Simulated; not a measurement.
# C2O2W: the cost of one run

Program: an electronic-structure code. Level of theory: the levels named in each step. These are calculated values, not measurements.

### 1 Starting point

Bond lengths: C1–O2 1.106 Å, C3–O4 1.106 Å, C1–W5 2.090 Å, C3–W5 2.090 Å. Angles: O2–C1–W5 180.0°, O4–C3–W5 180.0°, C1–W5–C3 180.0°.

As a file:

```xyz
5

C     0.0000    0.0000   -2.0899
O     0.0000    0.0000   -3.1962
C     0.0000    0.0000    2.0899
O     0.0000    0.0000    3.1962
W     0.0000    0.0000    0.0000
```

### 2 A rough first relaxation, PBE-D4/def2-SVP

input.yaml

```yaml
crystal:
  periodic: [false, false, false]
  atoms:
    - { symbol: C, position_ang: [0.0, 0.0, -2.08985] }
    - { symbol: O, position_ang: [0.0, 0.0, -3.19616] }
    - { symbol: C, position_ang: [0.0, 0.0, 2.08985] }
    - { symbol: O, position_ang: [0.0, 0.0, 3.19616] }
    - { symbol: W, position_ang: [0.0, 0.0, 0.0] }
total_charge: 2
basis:
  gaussian: { orbitals: def2-SVP }
hamiltonian:
  xc: pbe
  dispersion: d4
relax:
  f_tol: 0.03
  max_steps: 200
```

Launch:

```console
dft run input.yaml --threads 4 --pin off --max-ram 10240MiB --backend cpu --events-out ev --progress --plain --runs-dir out
```

What time and memory should one allow on 4 threads of AMD EPYC 9R45 (Zen 5), shared host?

About 4.9 s, with a peak of 0.19 GiB.
